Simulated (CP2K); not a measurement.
# BHTeCl2 (SMILES ClB(Cl)[TeH]): PM3, part 2 of 2

CP2K 2026.2. Earlier steps stand in the parts before.

### 3 The distorted shape

Input file run.inp:

```
&GLOBAL
  PROJECT run
  RUN_TYPE ENERGY_FORCE
  PRINT_LEVEL MEDIUM
&END GLOBAL

&FORCE_EVAL
  METHOD Quickstep
  &DFT
    &QS
      METHOD PM3
      EPS_DEFAULT 1.0E-10
      &SE
        &COULOMB
          CUTOFF [angstrom] 50
          RC_RANGE [angstrom] 0
        &END COULOMB
        &EXCHANGE
          CUTOFF [angstrom] 50
          RC_RANGE [angstrom] 0
        &END EXCHANGE
      &END SE
    &END QS
    &POISSON
      PERIODIC NONE
      POISSON_SOLVER ANALYTIC
    &END POISSON
    &SCF
      SCF_GUESS ATOMIC
      EPS_SCF 1.0E-06
      MAX_SCF 150
      &DIAGONALIZATION
        ALGORITHM STANDARD
      &END DIAGONALIZATION
      &MIXING
        METHOD DIRECT_P_MIXING
        ALPHA 0.4
      &END MIXING
    &END SCF
    &PRINT
      &MOMENTS
        PERIODIC F
        REFERENCE COM
        MAX_MOMENT 1
      &END MOMENTS
      &MO ON
        ENERGIES T
        OCCUPATION_NUMBERS T
        NDIGITS 6
        &EACH
          QS_SCF 0
        &END EACH
        ADD_LAST NUMERIC
      &END MO
      &HIRSHFELD OFF
      &END HIRSHFELD
    &END PRINT
  &END DFT
  ! structure
  &SUBSYS
    &CELL
      ABC 13.7 13.6 13.1
      PERIODIC NONE
    &END CELL
    &COORD
      UNIT bohr
      Cl    -0.5541055     0.2454924     4.7550309
      B     -0.8519641     0.0312731     1.5492428
      Cl     2.7792580    -2.5144129    -1.0915625
      Te    -4.1679232     1.6940998    -0.4095717
      H     -2.6519850     4.3619962    -0.8419977
    &END COORD
    &TOPOLOGY
      &CENTER_COORDINATES
      &END CENTER_COORDINATES
    &END TOPOLOGY
  &END SUBSYS
  ! extra output
  &PRINT
    &FORCES ON
    &END FORCES
  &END PRINT
&END FORCE_EVAL
```

The run is started by

```
$ OMP_NUM_THREADS=1 cp2k.psmp run.inp > run.out
```

What it wrote:

```text
CP2K| version string:                                       CP2K version 2026.2
 CP2K| Input file name                                                   run.inp

 GLOBAL| Basis set file name                                           BASIS_SET
 GLOBAL| Potential file name                                           POTENTIAL
 GLOBAL| Coordinate file name                                      __STD_INPUT__
 GLOBAL| Method name                                                        CP2K
 GLOBAL| Project name                                                        run
 GLOBAL| Run type                                                   ENERGY_FORCE
 GLOBAL| FFT library                                                       FFTW3
 GLOBAL| Diagonalization library                                       ScaLAPACK
 GLOBAL| Global print level                                               MEDIUM
 GLOBAL| Total number of message passing processes                             1
 GLOBAL| Number of threads for this process                                    1
 GLOBAL| CPU model name                                                  UNKNOWN

 CELL| Volume [angstrom^3]:                                          2440.792000
 CELL| Vector a [angstrom]:      13.700     0.000     0.000   |a| =    13.700000
 CELL| Vector b [angstrom]:       0.000    13.600     0.000   |b| =    13.600000
 CELL| Vector c [angstrom]:       0.000     0.000    13.100   |c| =    13.100000
 CELL| Angle (b,c), alpha [degree]:                                    90.000000
 CELL| Angle (a,c), beta  [degree]:                                    90.000000
 CELL| Angle (a,b), gamma [degree]:                                    90.000000
 CELL| Numerically orthorhombic:                                             YES
 CELL| Periodicity                                                          NONE

 GENERATE|  Preliminary Number of Bonds generated:                             0
 GENERATE|  Achieved consistency in connectivity generation.

                                   2008 - 2015

 SEMIEMPIRICAL|                             Coulomb Integral cutoff/taper values
 SEMIEMPIRICAL| Cutoff [a.u.]                                             94.486
 SEMIEMPIRICAL| Taper  [a.u.]                                             94.486
 SEMIEMPIRICAL| Range  [a.u.]                                              0.000

 SEMIEMPIRICAL|                            Exchange Integral cutoff/taper values
 SEMIEMPIRICAL| Cutoff [a.u.]                                             94.486
 SEMIEMPIRICAL| Taper  [a.u.]                                             94.486
 SEMIEMPIRICAL| Range  [a.u.]                                              0.000

 ATOMIC KIND INFORMATION

  1. Atomic kind: Cl                                    Number of atoms:       2

     Orbital Basis Set                                           Chlorine_STO-6G

       Number of orbital shell sets:                                           2
       Number of orbital shells:                                               2
       Number of primitive Cartesian functions:                               12
       Number of Cartesian basis functions:                                    4
       Number of spherical basis functions:                                    4
       Norm type:                                                              2

     AE Potential information for                                       Chlorine
       Gaussian exponent of the core charge distribution:               2.040608
       Electronic configuration (s p d ...):                       2   5   0   0

  2. Atomic kind: B                                     Number of atoms:       1

     Orbital Basis Set                                              Boron_STO-6G

       Number of orbital shell sets:                                           2
       Number of orbital shells:                                               2
       Number of primitive Cartesian functions:                               12
       Number of Cartesian basis functions:                                    4
       Number of spherical basis functions:                                    4
       Norm type:                                                              2

     AE Potential information for                                          Boron
       Gaussian exponent of the core charge distribution:               2.974420
       Electronic configuration (s p d ...):                       2   1   0   0

  3. Atomic kind: Te                                    Number of atoms:       1

     Orbital Basis Set                                          Tellurium_STO-6G

       Number of orbital shell sets:                                           2
       Number of orbital shells:                                               2
       Number of primitive Cartesian functions:                               12
       Number of Cartesian basis functions:                                    4
       Number of spherical basis functions:                                    4
       Norm type:                                                              2

     AE Potential information for                                      Tellurium
       Gaussian exponent of the core charge distribution:               1.081315
       Electronic configuration (s p d ...):                       2   4   0   0

  4. Atomic kind: H                                     Number of atoms:       1

     Orbital Basis Set                                           Hydrogen_STO-6G

       Number of orbital shell sets:                                           1
       Number of orbital shells:                                               1
       Number of primitive Cartesian functions:                                6
       Number of Cartesian basis functions:                                    1
       Number of spherical basis functions:                                    1
       Norm type:                                                              2

     AE Potential information for                                       Hydrogen
       Gaussian exponent of the core charge distribution:              12.500000
       Electronic configuration (s p d ...):                       1   0   0   0

 MOLECULE KIND INFORMATION

 All atoms are their own molecule, skipping detailed information

 TOTAL NUMBERS AND MAXIMUM NUMBERS

  Total number of            - Atomic kinds:                                   4
                             - Atoms:                                          5
                             - Shell sets:                                     9
                             - Shells:                                         9
                             - Primitive Cartesian functions:                 54
                             - Cartesian basis functions:                     17
                             - Spherical basis functions:                     17

  Maximum angular momentum of the orbital basis functions:                     1

 MODULE QUICKSTEP: ATOMIC COORDINATES IN ANGSTROM

   Atom Kind Element         X             Y             Z       Z(eff)     Mass
      1    1 Cl   17      6.924205      6.441059      8.096942   7.0000  35.4530
      2    2 B     5      6.766585      6.327700      6.400512   3.0000  10.8110
      3    1 Cl   17      8.688145      4.980581      5.003058   7.0000  35.4530
      4    3 Te   52      5.011855      7.207630      5.363952   6.0000 127.6000
      5    4 H     1      5.814055      8.619419      5.135122   1.0000   1.0079

 SCF PARAMETERS         Density guess:                                    ATOMIC
                        --------------------------------------------------------
                        max_scf:                                             150
                        max_scf_history:                                       0
                        max_diis:                                              4
                        --------------------------------------------------------
                        eps_scf:                                        1.00E-06
                        eps_scf_history:                                0.00E+00
                        eps_diis:                                       1.00E-01
                        eps_eigval:                                     1.00E-05
                        --------------------------------------------------------
                        level_shift [a.u.]:                             0.000000
                        --------------------------------------------------------
                        Mixing method:                           DIRECT_P_MIXING
                        --------------------------------------------------------
                        No outer SCF

 PW_GRID| Information for grid number                                          1
 PW_GRID| Cutoff [a.u.]                                                      1.0
 PW_GRID| spherical cutoff:                                                   NO
 PW_GRID|   Bounds   1             -6       5                Points:          12
 PW_GRID|   Bounds   2             -6       5                Points:          12
 PW_GRID|   Bounds   3             -6       5                Points:          12
 PW_GRID| Volume element (a.u.^3)   9.532         Volume (a.u.^3)     16471.2811
 PW_GRID| Grid span                                                    FULLSPACE

 POISSON| Solver                                                        ANALYTIC
 POISSON| Periodicity                                                       NONE

 Extrapolation method: initial_guess

 Number of electrons:                                                         24
 Number of occupied orbitals:                                                 12
 Number of molecular orbitals:                                                12

 Number of orbital functions:                                                 17
 Number of independent orbital functions:                                     17

 SCF WAVEFUNCTION OPTIMIZATION

  Step     Update method      Time    Convergence         Total energy    Change
  ------------------------------------------------------------------------------
     1 P_Mix/Diag. 0.40E+00    0.0     0.81097378       -29.7738986512 -2.98E+01
     2 P_Mix/Diag. 0.40E+00    0.0     0.50671986       -30.5873776669 -8.13E-01
     3 P_Mix/Diag. 0.40E+00    0.0     0.31129372       -31.1388636112 -5.51E-01
     4 P_Mix/Diag. 0.40E+00    0.0     0.22176159       -31.5050585736 -3.66E-01
     5 P_Mix/Diag. 0.40E+00    0.0     0.16809675       -31.7423884385 -2.37E-01
     6 P_Mix/Diag. 0.40E+00    0.0     0.12376737       -31.8932183693 -1.51E-01
     7 P_Mix/Diag. 0.40E+00    0.0     0.09243725       -31.9877387802 -9.45E-02
     8 DIIS/Diag.  0.63E-02    0.0     0.10014005       -32.0464101559 -5.87E-02
     9 P_Mix/Diag. 0.40E+00    0.0     0.00992493       -32.1405429954 -9.41E-02
    10 DIIS/Diag.  0.95E-03    0.0     0.01549354       -32.1405824972 -3.95E-05
    11 DIIS/Diag.  0.17E-02    0.0     0.01047689       -32.1407793189 -1.97E-04
    12 DIIS/Diag.  0.26E-02    0.0     0.00242729       -32.1406623177  1.17E-04
    13 DIIS/Diag.  0.23E-02    0.0     0.00103336       -32.1406828853 -2.06E-05
    14 DIIS/Diag.  0.24E-02    0.0     0.05606990       -32.1406711193  1.18E-05
    15 DIIS/Diag.  0.25E-03    0.0     0.00224465       -32.1409982106 -3.27E-04
    16 DIIS/Diag.  0.17E-03    0.0     0.00120912       -32.1410003685 -2.16E-06
    17 DIIS/Diag.  0.80E-04    0.0     0.00108493       -32.1410014346 -1.07E-06
    18 DIIS/Diag.  0.22E-04    0.0     0.00024796       -32.1410017170 -2.82E-07
    19 DIIS/Diag.  0.91E-05    0.0     0.00005844       -32.1410017349 -1.79E-08
    20 DIIS/Diag.  0.56E-05    0.0     0.00006928       -32.1410017381 -3.22E-09
    21 DIIS/Diag.  0.28E-05    0.0     0.00005246       -32.1410017396 -1.53E-09
    22 DIIS/Diag.  0.87E-06    0.0     0.00001806       -32.1410017401 -4.07E-10
    23 DIIS/Diag.  0.29E-06    0.0     0.00000260       -32.1410017401 -4.11E-11
    24 DIIS/Diag.  0.18E-06    0.0     0.00000061       -32.1410017401 -1.93E-12

  *** SCF run converged in    24 steps ***

  Core-core repulsion energy [eV]:                            929.96325974794945
  Core Hamiltonian energy [eV]:                             -1341.86389999827497
  Two-electron integral energy [eV]:                         -925.40099126731582
  Electronic energy [eV]:                                   -1804.56439563193294

  Total energy [eV]:                                         -874.60113588398337

  Atomic reference energy [eV]:                               876.36387066149837
  Heat of formation [kcal/mol]:                                40.64963287249852

 MO| EIGENVALUES AND OCCUPATION NUMBERS
 MO|
 MO|  Index      Eigenvalue [a.u.]        Eigenvalue [eV]             Occupation
 MO|      1              -2.100566             -57.159297               2.000000
 MO|      2              -1.940014             -52.790457               2.000000
 MO|      3              -0.596888             -16.242144               2.000000
 MO|      4              -0.553190             -15.053072               2.000000
 MO|      5              -0.506179             -13.773834               2.000000
 MO|      6              -0.476032             -12.953491               2.000000
 MO|      7              -0.470762             -12.810090               2.000000
 MO|      8              -0.419144             -11.405484               2.000000
 MO|      9              -0.374293             -10.185019               2.000000
 MO|     10              -0.363048              -9.879045               2.000000
 MO|     11              -0.362775              -9.871603               2.000000
 MO|     12              -0.356135              -9.690923               2.000000
 MO| Sum:                                                              24.000000
 MO| E(Fermi):           -0.356135 a.u.         -9.690923 eV

 POPULATION ANALYSIS

  # Atom   Element   Kind        Atomic population                    Net charge
       1      Cl        1                 7.135447                     -0.135447
       3      Cl        1                 7.522920                     -0.522920
       2      B         2                 2.367137                      0.632863
       4      Te        3                 5.923740                      0.076260
       5      H         4                 1.050755                     -0.050755
 # Total charge                          24.000000                      0.000000

 SE_DIPOLE| Dipole type                                             non-periodic
 SE_DIPOLE| Moment [a.u.]           1.85876686      -1.20185730      -0.88863288
 SE_DIPOLE| Moment [Debye]          4.72451366      -3.05481627      -2.25867926
 SE_DIPOLE| Derivative [a.u.]       0.00000000       0.00000000       0.00000000

 ENERGY| Total FORCE_EVAL ( QS ) energy [hartree]            -32.141001740096058

 FORCES| Atomic forces [hartree/bohr]
 FORCES|   Atom     x               y               z               |f|
 FORCES|      1  1.91045053E-03 -6.40222237E-03 -3.84789114E-02   3.90546399E-02
 FORCES|      2  3.88089250E-02 -1.95702636E-02  7.69765738E-03   4.41404781E-02
 FORCES|      3 -4.25875811E-02  3.00148972E-02  3.25185643E-02   6.14170428E-02
 FORCES|      4 -6.30657267E-03 -1.27839296E-02 -1.08675214E-03   1.42962494E-02
 FORCES|      5  8.17477831E-03  8.74151844E-03 -6.50558102E-04   1.19860073E-02
 FORCES| Sum    -3.46944695E-17 -3.05311332E-16 -3.05311332E-16
 FORCES| Total atomic force                                       4.33167087E-16

 MEMORY| Estimated peak process memory [MiB]                                 138

 -------------------------------------------------------------------------------
 ----                             MULTIGRID INFO                            ----
 -------------------------------------------------------------------------------
 total grid count     :          1806              cutoff [a.u.]            1.00

 -------------------------------------------------------------------------------
 -                                                                             -
 -                                T I M I N G                                  -
 -                                                                             -
 -------------------------------------------------------------------------------
 SUBROUTINE                       CALLS  ASD         SELF TIME        TOTAL TIME
                                MAXIMUM       AVERAGE  MAXIMUM  AVERAGE  MAXIMUM
 CP2K                                 1  1.0    0.004    0.004    0.044    0.044
 qs_forces                            1  2.0    0.000    0.000    0.035    0.035
 qs_energies                          1  3.0    0.000    0.000    0.033    0.033
 scf_env_do_scf                       1  4.0    0.000    0.000    0.032    0.032
 scf_env_do_scf_inner_loop           24  5.0    0.001    0.001    0.032    0.032
 qs_scf_new_mos                      24  6.0    0.000    0.000    0.021    0.021
 calculate_dm_sparse                 24  7.0    0.000    0.000    0.012    0.012
 cp_dbcsr_plus_fm_fm_t               24  8.0    0.000    0.000    0.012    0.012
 dbcsr_multiply_generic              24  9.0    0.001    0.001    0.010    0.010
 rebuild_ks_matrix                   25  6.9    0.000    0.000    0.008    0.008
 build_se_fock_matrix                25  7.9    0.000    0.000    0.008    0.008
 qs_ks_update_qs_env                 24  6.0    0.000    0.000    0.007    0.007
 build_fock_matrix_coulomb           25  8.9    0.001    0.001    0.006    0.006
 qs_init_subsys                       1  2.0    0.001    0.001    0.005    0.005
 make_m2s                            48 10.0    0.000    0.000    0.004    0.004
 -------------------------------------------------------------------------------

 -------------------------------------------------------------------------------
```

Run time: 0.42 s. Hardware: 1 thread of Arm Neoverse N1, shared host; peak memory 0.14 GiB.

### 4 What came out

This closing draws on all 2 parts.

At PM3:

| quantity | value |
| --- | --- |
| first shape: total energy | -32.28917 Eh |
| first shape: dipole moment | 1.04 D |
| first shape: HOMO energy | -9.27 eV |
| first shape: heat of formation at this unrelaxed shape | -52.3 kcal/mol |
| first shape: largest force on an atom | 1.655 eV/Å |
| distorted shape: total energy | -32.14100 Eh |
| distorted shape: dipole moment | 6.06 D |
| distorted shape: HOMO energy | -9.69 eV |
| distorted shape: heat of formation at this unrelaxed shape | 40.6 kcal/mol |
| distorted shape: largest force on an atom | 3.158 eV/Å |
| energy change with the B2–Cl3 bond stretched from 1.707 to 2.731 Å | 4.032 eV |

With the B2–Cl3 bond stretched from 1.707 to 2.731 Å the energy rises by 4.03 eV (389 kJ/mol). The first shape isn't relaxed at this level, so the change isn't measured from a minimum. The largest force (first shape) is 1.66 eV/Å: the shape isn't a stationary point for this species at this level.
